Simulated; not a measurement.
**PtSe2 sheet: levels of theory**

The task, for PtSe2 sheet: compare levels of theory; the runs are relaxing cell and atoms and single point.

Program: an electronic-structure code. Level of theory: DFT PBE+D3(BJ), scalar-relativistic, plane waves, PAW, and further levels as typed in the inputs. These are calculated values, not measurements.

## Step 1: The structure to begin with

It takes space group P-3m1 (No. 164, trigonal). Conventional cell: a = 3.724 Å, b = 3.724 Å, c = 19.062 Å, α = 90.00°, β = 90.00°, γ = 120.00°. Pt (site symmetry -3m) has 6 Se at 2.51 Å as nearest neighbours. Around Se (site symmetry 3m) lie 3 Pt at 2.51 Å.

As a file:

```cif
data_structure
_symmetry_space_group_name_H-M 'P-3m1'
_symmetry_Int_Tables_number 164
_cell_length_a 3.7240
_cell_length_b 3.7240
_cell_length_c 19.0620
_cell_angle_alpha 90.000
_cell_angle_beta 90.000
_cell_angle_gamma 120.000
_cell_volume 228.94
loop_
_atom_site_label
_atom_site_type_symbol
_atom_site_symmetry_multiplicity
_atom_site_Wyckoff_symbol
_atom_site_fract_x
_atom_site_fract_y
_atom_site_fract_z
_atom_site_occupancy
Pt1 Pt 1 b 0.00000 0.00000 0.50000 1
Se1 Se 2 d 0.33333 0.66667 0.56767 1
```

## Step 2: Relaxing cell and atoms: PtSe2 sheet, no spin

input.yaml reads:

```yaml
crystal:
  lattice:
    - [3.724, 0.0, 0.0]
    - [-1.862, 3.2250786037, 0.0]
    - [0.0, 0.0, 19.062]
  atoms:
    - { symbol: Pt, position: [0.0, 0.0, 0.5] }
    - { symbol: Se, position: [0.3333333333, 0.6666666667, 0.5676739062] }
    - { symbol: Se, position: [0.6666666667, 0.3333333333, 0.4323260938] }
  periodic: [true, true, false]
scf:
  occupations: { method: gaussian, width: 0.03 }
output:
  forces: true
  stress: true
  eigenvalues: true
  write_density: true
  write_potential: true
  elf: true
  volumetric_format: npy
kpoints:
  mp_grid: { grid: [12, 12, 1] }
relax:
  f_tol: 0.003
  max_steps: 80
  cell: { stress_2d_tol: 0.01 }
hamiltonian:
  dispersion: d3bj
```

Run with:

```console
dft run input.yaml --threads 4 --pin off --max-ram 12288MiB --backend cpu --events-out ev --progress --plain --runs-dir out
```

Output:

```text
Warning: crystal.periodic: the lattice vector that does not repeat stood 0.000° off the slab's normal, 19.062 Å along it as the deck builds it. The run solves the slab on a vector along the normal, 28.960 Å long, with every atom where it was (on the deck's vector they left 16.48 Å outside them, and the widest stretch free of ions among them is 1.29 Å). A fractional position that the run reports is one of the run's cell, which starts as this one, and not of the deck's: it goes into a deck with that cell's vectors. The slab on that cell runs as it stands in a deck that lists each atom with its symbol and moment, types crystal.periodic and leaves out crystal.checkpoint, crystal.saddle_side, crystal.structure_sha256, crystal.space_group, crystal.setting, crystal.reduce_to_primitive, crystal.supercell, crystal.defects and each atom's wyckoff. Where those keys changed the vectors of the plane, lay the indices of each lattice_plane and lattice_line anew on these rows. Along the normal they count this vector already. An outside_sphere can name other atoms there (type this run's as sites). In the order of the run's atom list the slab is: crystal.lattice: [[3.724, 0.0, 0.0], [-1.862, 3.2250786037, 0.0], [0.0, -0.0, 28.9599999999376]]; position: [0.0, 0.0, 0.32910911602280857]; position: [0.3333333333, 0.6666666667, 0.37365331491739356]; position: [0.6666666667, 0.3333333333, 0.2845649171282236];
Warning: RAYON_NUM_THREADS=4 ignored (pool sized by the plan → 4); use --threads N
crystal.periodic: the lattice vector that does not repeat stood 0.000° off the slab's normal, 19.062 Å along it as the deck builds it. The run solves the slab on a vector along the normal, 28.960 Å long, with every atom where it was (on the deck's vector they left 16.48 Å outside them, and the widest stretch free of ions among them is 1.29 Å). A fractional position that the run reports is one of the run's cell, which starts as this one, and not of the deck's: it goes into a deck with that cell's vectors. The slab on that cell runs as it stands in a deck that lists each atom with its symbol and moment, types crystal.periodic and leaves out crystal.checkpoint, crystal.saddle_side, crystal.structure_sha256, crystal.space_group, crystal.setting, crystal.reduce_to_primitive, crystal.supercell, crystal.defects and each atom's wyckoff. Where those keys changed the vectors of the plane, lay the indices of each lattice_plane and lattice_line anew on these rows. Along the normal they count this vector already. An outside_sphere can name other atoms there (type this run's as sites). In the order of the run's atom list the slab is: crystal.lattice: [[3.724, 0.0, 0.0], [-1.862, 3.2250786037, 0.0], [0.0, -0.0, 28.9599999999376]]; position: [0.0, 0.0, 0.32910911602280857]; position: [0.3333333333, 0.6666666667, 0.37365331491739356]; position: [0.6666666667, 0.3333333333, 0.2845649171282236];
Engine: dft, x86_64-unknown-linux-gnu
Pseudopotentials: kind: paw
Pseudopotential: Pt, paw, valence charge 18, recommended cutoff 420 eV (normal), Pt.paw
Pseudopotential: Se, paw, valence charge 16, recommended cutoff 420 eV (normal), Se.paw
Functional definition: PBE
  parameter kappa = 0.804
  parameter beta = 0.06672455060314922
  exchange = pbe_x(kappa = kappa, mu = beta*pi^2/3)
  correlation = pbe_c(beta = beta)
Crystal: 3 atoms, lattice volume = 347.815 Å³
Basis set: ecut = 420 eV, 6841 PW (Γ), exchange–correlation on 50×50×400 points (8 copies of the dense FFT grid, shifted against one another)
Bands: 30, of which v1, the nominal top of the filled ones, is band 25 counted from 1 (24 counted from 0)
Symmetry: 12 space group operations
Space group: P-3m1 (ITA 164), of the structure as read, at distance tolerance 7.0e-5 Å
k-points: 19 of 144
Non-local potential: Pt, projectors of the file, l = 0: 3, l = 1: 2, l = 2: 2, l = 3: 1
Non-local potential: Se, projectors of the file, l = 0: 2, l = 1: 2, l = 2: 3, l = 3: 1
PAW form: soft (Blöchl's): semilocal exchange-correlation on the pseudo side does not see the compensation charge
PAW one-centre angular grid: Pt, 590 points (default); XC on 64 Gauss nodes
PAW one-centre angular grid: Se, 590 points (default); XC on 64 Gauss nodes
Initial density: superposition of atomic densities (neutral atoms: chi_scale 0, normalization atom), corrected by the library's trained network
Initial wavefunctions: pseudopotential atomic-orbital guess
Functional: x = pbe(κ = 0.804, μ = 0.2195149727645171), c = pbe(β = 0.06672455060314922)
SCF iter   1: F=—  HF=-23463.243164 eV  |F-HF|=—  |Δ(HF+E_count)|=         —  Δρ=1.41e-3  dr2=7.23e-3  ethr=1.77e-3  ⟨swp⟩=13.4  Hψ=3647  notcnv=0
preconditioner: auto → Resta (q_TF=auto, 1.975 Å⁻¹)  ε∞=2.0  [insulator: Δε(μ)=1.453 eV  Ē_g=9.429 eV  σ=0.030 eV  W_gap=1.00  n_scr=36 (ndim 8)  ℏωp=9.3 eV  f_vac=0.786  D(μ)=0.00/eV (n_scr^D=0)  ε∞_Penn≈2.0  vacuum switching on, ρ_ref=6.4e-3 e/Å³]
SCF iter   2: F=—  HF=-23463.238384 eV  |F-HF|=—  |Δ(HF+E_count)|=   4.78e-3  Δρ=9.60e-4  dr2=5.69e-3  ethr=1.45e-5  ⟨swp⟩=4.2  Hψ=1697  notcnv=0  defer=19
SCF iter   3: F=—  HF=-23463.237570 eV  |F-HF|=—  |Δ(HF+E_count)|=   8.14e-4  Δρ=4.14e-4  dr2=3.77e-4  ethr=1.14e-5  ⟨swp⟩=2.8  Hψ=806  notcnv=0  defer=19
SCF iter   4: F=—  HF=-23463.237747 eV  |F-HF|=—  |Δ(HF+E_count)|=   1.77e-4  Δρ=7.92e-5  dr2=1.31e-5  ethr=7.54e-7  ⟨swp⟩=3.1  Hψ=1066  notcnv=0  defer=19
SCF iter   5: F=—  HF=-23463.237705 eV  |F-HF|=—  |Δ(HF+E_count)|=   4.20e-5  Δρ=2.44e-5  dr2=1.32e-6  ethr=2.62e-8  ⟨swp⟩=3.4  Hψ=1145  notcnv=0  defer=19
SCF iter   6: F=—  HF=-23463.237707 eV  |F-HF|=—  |Δ(HF+E_count)|=   1.60e-6  Δρ=5.58e-6  dr2=1.31e-7  ethr=2.64e-9  ⟨swp⟩=3.7  Hψ=1351  notcnv=0  defer=19
iter 7 did not close the SCF: its close was put off until two iterations running show no level that it waits for move by more than its bar (scf_convergence_deferred on its scf_iter line)
SCF iter   7: F=-23463.237707 eV  HF=-23463.237707 eV  |F-HF|=2.78e-8  |Δ(HF+E_count)|=   1.40e-8  Δρ=1.73e-6  dr2=1.11e-8  ethr=2.00e-10  ⟨swp⟩=24.4  Hψ=5511  notcnv=0
iter 8 did not close the SCF: its close was put off until two iterations running show no level that it waits for move by more than its bar (scf_convergence_deferred on its scf_iter line)
SCF iter   8: F=-23463.237707 eV  HF=-23463.237707 eV  |F-HF|=2.19e-9  |Δ(HF+E_count)|=   3.13e-8  Δρ=3.67e-7  dr2=6.30e-10  ethr=2.23e-11  ⟨swp⟩=10.9  Hψ=4153  notcnv=0
SCF iter   9: F=-23463.237707 eV  HF=-23463.237707 eV  |F-HF|=3.46e-10  |Δ(HF+E_count)|=   2.15e-9  Δρ=1.06e-7  dr2=7.17e-11  ethr=1.26e-12  ⟨swp⟩=8.2  Hψ=3580  notcnv=0
SCF 1 converged in 9 iterations: F = -23463.237707 eV  dr2 = 7.17e-11
relax step   1: F+E_penalty+E_count = -23463.23770659 eV  Δ(F+E_penalty+E_count) = +0.000e0 eV  max|allowed force component| = 2.967e-1 eV/Å  Δτ_max = 0.0000 Å  P = +0.405 N/m  Ω = 347.815 Å³  fix = [c, alpha, beta]  reactions: c +0.000 N/m  (9 SCF iters, dr2 threshold 1.00e-7 eV, accepted)
[... 14 lines left out ...]
relax step   2: F+E_penalty+E_count = -23463.23776680 eV  Δ(F+E_penalty+E_count) = -6.021e-5 eV  max|allowed force component| = 3.165e-1 eV/Å  Δτ_max = 0.0652 Å  P = -0.753 N/m  Ω = 343.671 Å³  energy of the carried Pulay correction = +1.509e-4 eV  fix = [c, alpha, beta]  (7 SCF iters, dr2 threshold 3.00e-7 eV, rejected (line search))
[... 16 lines left out ...]
relax step   3: F+E_penalty+E_count = -23463.24653035 eV  Δ(F+E_penalty+E_count) = -8.824e-3 eV  max|allowed force component| = 2.281e-3 eV/Å  Δτ_max = 0.0317 Å  P = -0.118 N/m  Ω = 345.532 Å³  energy of the carried Pulay correction = +8.289e-5 eV  fix = [c, alpha, beta]  reactions: c -0.000 N/m  (11 SCF iters, accepted)
[... 9 lines left out ...]
relax step   4: F+E_penalty+E_count = -23463.24666715 eV  Δ(F+E_penalty+E_count) = -1.368e-4 eV  max|allowed force component| = 3.720e-3 eV/Å  Δτ_max = 0.0025 Å  P = -0.047 N/m  Ω = 344.876 Å³  energy of the carried Pulay correction = +1.068e-4 eV  fix = [c, alpha, beta]  reactions: c -0.000 N/m  (5 SCF iters, dr2 threshold 2.20e-8 eV, accepted)
[... 10 lines left out ...]
relax step   5: F+E_penalty+E_count = -23463.24668857 eV  Δ(F+E_penalty+E_count) = -2.142e-5 eV  max|allowed force component| = 5.627e-4 eV/Å  Δτ_max = 0.0005 Å  P = -0.002 N/m  Ω = 344.610 Å³  energy of the carried Pulay correction = +1.165e-4 eV  fix = [c, alpha, beta]  reactions: c -0.000 N/m  (5 SCF iters, dr2 threshold 3.44e-9 eV, accepted)
[... 12 lines left out ...]
relax step   6: F+E_penalty+E_count = -23463.24657247 eV  Δ(F+E_penalty+E_count) = +1.161e-4 eV  max|allowed force component| = 5.209e-4 eV/Å  Δτ_max = 0.0000 Å  P = -0.002 N/m  Ω = 344.610 Å³  fix = [c, alpha, beta]  reactions: c -0.000 N/m  stress off target by 1.90e-3 N/m on what of the cell is left free  SCF on the basis re-selected at this cell (its energy is not comparable with the rows above)  (7 SCF iters)
basis re-selected at this cell: Δ(F+E_penalty+E_count) = +1.161e-4 eV, ΔP = +0.000 N/m vs the last step (what re-selecting the basis moved, of the pressure what is left beyond the Pulay correction that the steps carried, after the strain that the cell walked since its last selection, with what the two solves' SCF thresholds leave and, on support functions, any second-order correction that the steps lacked; it is no measure of the basis error at this ecutwfc). This SCF's stress stands 1.90e-3 N/m from its target on what of the cell is left free (relax.cell.stress_2d_tol is 1.00e-2 N/m) and its largest allowed force component is 5.21e-4 eV/Å (relax.f_tol is 3.00e-3 eV/Å): within both
SCF converged after 7 iterations
Free energy (F): -23463.246572 eV
Harris-Foulkes:  -23463.246572 eV  (|F-HF|=5.09e-11)
Internal energy: -23463.246572 eV  (E = F + TS)
E sigma→0 (E₀):  -23463.246572 eV
Fermi energy:    -4.959984 eV
--- Per-component energies (eV) ---
  E_band       = -1846.864625
  E_kinetic    = 873.333042
  E_local      = -118928.597581  (includes V_loc(G=0)·N_el)
  E_nonlocal   = -990.958342
  E_hartree    = 58775.476948
  E_xc         = -469.804738
  E_vxc        = -498.645260  (∫ρ·V_xc dr)
  E_paw        = -13277.691810  (= ΣΔE_a)
  E_vpaw       = 147.050681  (= ΣTr[D̂ρ^β])
  E_aug_tail   = -0.000984  (compensation charges beyond the density's cutoff)
  E_ewald      = 50555.892596
  E_disp       = -0.895705  (pairwise vdW)
  E_smearing   = -0.000000  (= −TS)
  E_closure    = 0.000000  (closes the sum)
  Σ components = -23463.246572   (vs F -23463.246572, Δ=0.00e0)
--- Forces (eV/Å), atoms counted from 1 ---
  atom   1  Pt     0.00000000     0.00000000     0.00000000
  atom   2  Se     0.00000000    -0.00000000    -0.00052095
  atom   3  Se    -0.00000000     0.00000000     0.00052095
  max |Σ_I F_I| component: 2.31e-18 eV/Å
--- 2D stress c σ (N/m, compression-positive) ---
       -0.001903      -0.000000      -0.000000
        0.000000      -0.001903      -0.000000
       -0.000000      -0.000000      -0.000000
  P = ½ c Tr σ = -0.0019 N/m
--- Band table (eV; the first three rows and the last of 19) ---
  k-point 0: bands = ["-104.1174", "-58.3395", "-58.3395", "-58.2923", "-53.0284", "-53.0284", "-53.0267", "-53.0267", "-52.9955", "-52.9955", "-52.9927", "-52.9927", "-52.9815", "-52.9810", "-19.6980", "-17.9335", "-10.8090", "-10.7434", "-10.7434", "-8.5285", "-8.5285", "-6.9567", "-6.3275", "-5.6536", "-5.6536", "-2.6892", "-2.6892", "-1.1466 (-1.1467°)", "-0.4432", "-0.0642"]
[... 3 lines left out ...]
  ° read free of the cell's end (the report's vacuum.weakly_bound_levels)
--- Relaxed structure (5 steps of the walk, 4 accepted, 1 SCFs on fresh bases) ---
  F+E_penalty+E_count = -23463.24657247 eV   max|allowed force component| = 5.209e-4 eV/Å   (the final SCF, on the basis selected at the relaxed cell)
  cell:  # Å, volume = 344.6099 Å³
    - [3.7068012726232538, 5.43917094097414e-34, -9.686690099057876e-82]
    - [-1.8534006363116269, 3.2101840688722243, -6.700737821921076e-82]
    - [-7.532936231681473e-81, -1.0366154783739975e-80, 28.9599999999376]
  atoms:
    - { symbol: Pt, position: [-9.725132101653289e-35, -1.803960178521296e-35, 0.32910911602280857] }
    - { symbol: Se, position: [0.33333333333333337, 0.6666666666666667, 0.3748522636986494] }
    - { symbol: Se, position: [0.6666666666666666, 0.33333333333333337, 0.2833659683469678] }
```

It took 33 s on 4 threads of Intel Xeon Platinum 8259CL at 2.50GHz (Skylake/Cascade Lake), shared host; peak memory 0.81 GiB.

The steps of the relaxation:

| step | energy from step 1 (eV/cell) | largest force component (eV/Å) | pressure (GPa) | volume (Å³) |
| --- | --- | --- | --- | --- |
| 1 | 0.0000 | 0.2967 | n/a | 347.82 |
| 2 | -0.0001 | 0.3165 | n/a | 343.67 |
| 3 | -0.0088 | 0.0023 | n/a | 345.53 |
| 4 | -0.0090 | 0.0037 | n/a | 344.88 |
| 5 | -0.0090 | 0.0006 | n/a | 344.61 |
| 6 | -0.0089 | 0.0005 | n/a | 344.61 |

Step 1 is the start. Step 6 repeats the geometry before it on a plane-wave basis chosen anew for that cell, so its energy need not be comparable with the rows above. Step 2 was tried and not accepted.

|  | before | after | change |
| --- | --- | --- | --- |
| a (Å) | 3.724 | 3.707 | -0.5 % |
| b (Å) | 3.724 | 3.707 | -0.5 % |
| shortest distance (Å) | 2.507 | 2.517 | +0.4 % |
| space group (0.01 Å) | P-3m1 | P-3m1 | same |

Forces and stress were held to the start's 12 operations: a distortion of lower symmetry was not tested.

Density in a lattice plane of the grid's cell (edges 3.71 and 28.96 Å, at 0.333 of the third edge), which holds Se.

Ten even steps from ' ' (0.00 e/Å³) to '@' (7.13 e/Å³):
```
            
            
            
            
            
            
            
            
            
            
            
            
            
      ..@@..
            
            
            
            
            
            
```
Columns run along the first of these edges and rows up along the second, over one cell in 6 and 20 even steps from the bottom left corner. Atoms in the plane (fractional): Se at (0.67, 0.28).

ELF in the same plane.

Values, 12 rows by 6 columns:
```
0.00 0.00 0.00 0.00 0.00 0.00
0.00 0.00 0.00 0.00 0.00 0.00
0.00 0.00 0.00 0.00 0.00 0.00
0.00 0.00 0.00 0.00 0.00 0.00
0.00 0.00 0.00 0.00 0.00 0.00
0.00 0.00 0.00 0.00 0.00 0.00
0.34 0.54 0.34 0.05 0.01 0.04
0.25 0.30 0.25 0.19 0.22 0.20
0.44 0.03 0.43 0.85 0.89 0.85
0.00 0.00 0.00 0.01 0.02 0.01
0.00 0.00 0.00 0.00 0.00 0.00
0.00 0.00 0.00 0.00 0.00 0.00
```
Columns run along the first of these edges and rows up along the second, over one cell in 6 and 12 even steps from the bottom left corner. Atoms in the plane (fractional): Se at (0.67, 0.28).

Both are smooth fields of the valence electrons: close to the nuclei they are not physical.

Maxima of ELF outside the ion cores: 0.89 beside Se, off the lines to its neighbours, 0.9 Å from Se; 0.80 on the Se–Pt line, 0.8 Å from Se.

## Step 3: Single point: PBE

It takes the final geometry of step 2.

input.yaml reads:

```yaml
crystal:
  lattice:
    - [3.7068012726, 0.0, 0.0]
    - [-1.8534006363, 3.2101840689, 0.0]
    - [0.0, 0.0, 28.9599999999]
  atoms:
    - { symbol: Pt, position: [0.0, 0.0, 0.329109116] }
    - { symbol: Se, position: [0.3333333333, 0.6666666667, 0.3748522637] }
    - { symbol: Se, position: [0.6666666667, 0.3333333333, 0.2833659683] }
  periodic: [true, true, false]
scf:
  occupations: { method: gaussian, width: 0.03 }
  n_extra_bands: 10
output:
  forces: false
  stress: false
  eigenvalues: true
  optics:
    e_range: [0, 5]
    de: 0.04
    sigma: 0.08
    nscf_kmesh: { grid: [30, 30, 1] }
kpoints:
  mp_grid: { grid: [12, 12, 1] }
```

Run with:

```console
dft run input.yaml --threads 4 --pin off --max-ram 12288MiB --backend cpu --events-out ev --progress --plain --runs-dir out
```

Output, cut to the lines that bear on the results:

```text
Warning: RAYON_NUM_THREADS=4 ignored (pool sized by the plan → 4); use --threads N
scf.n_extra_bands = 10 over 25 filled bands (N_el = 50.0): the run solves 35 bands
[...]
Pseudopotentials: kind: paw
Pseudopotential: Pt, paw, valence charge 18, recommended cutoff 420 eV (normal), Pt.paw
Pseudopotential: Se, paw, valence charge 16, recommended cutoff 420 eV (normal), Se.paw
Functional definition: PBE
[...]
Crystal: 3 atoms, lattice volume = 344.610 Å³
Basis set: ecut = 420 eV, 6769 PW (Γ)
Bands: 35, of which v1, the nominal top of the filled ones, is band 25 counted from 1 (24 counted from 0)
Symmetry: 12 space group operations
Space group: P-3m1 (ITA 164), of the structure as read, at distance tolerance 7.0e-5 Å
k-points: 19 of 144
[...]
SCF iter   1: F=—  HF=-23462.355465 eV  |F-HF|=—  |Δ(HF+E_count)|=         —  Δρ=1.40e-3  dr2=7.24e-3  ethr=1.77e-3  ⟨swp⟩=12.5  Hψ=4381  notcnv=0  defer=14
[...]
SCF iter   9: F=-23462.350863 eV  HF=-23462.350863 eV  |F-HF|=7.64e-11  |Δ(HF+E_count)|=  1.60e-10  Δρ=4.03e-8  dr2=6.67e-12  ethr=1.00e-12  ⟨swp⟩=21.2  Hψ=4175  notcnv=0
[...]
NSCF: frozen V_eff on 91 k-points
[...]
NSCF: frozen V_eff on 1 k-points
NSCF: frozen V_eff on 1 k-points
NSCF: frozen V_eff on 1 k-points
SCF converged after 9 iterations
Free energy (F): -23462.350863 eV
[...]
E sigma→0 (E₀):  -23462.350863 eV
Fermi energy:    -4.959900 eV
[...]
--- Band table (eV; the first three rows and the last of 19) ---
[...]
  ° read free of the cell's end (the report's vacuum.weakly_bound_levels)
  °? not known for the slab's own: over its row's bound_up_to_ev there, or no deeper under its free states than its continued_xc_part_ev in size
```

Wall time 61 s (4 threads of Intel Xeon Platinum 8259CL at 2.50GHz (Skylake/Cascade Lake), shared host); peak memory 1.4 GiB.

(Continued in part 2 of 2.)
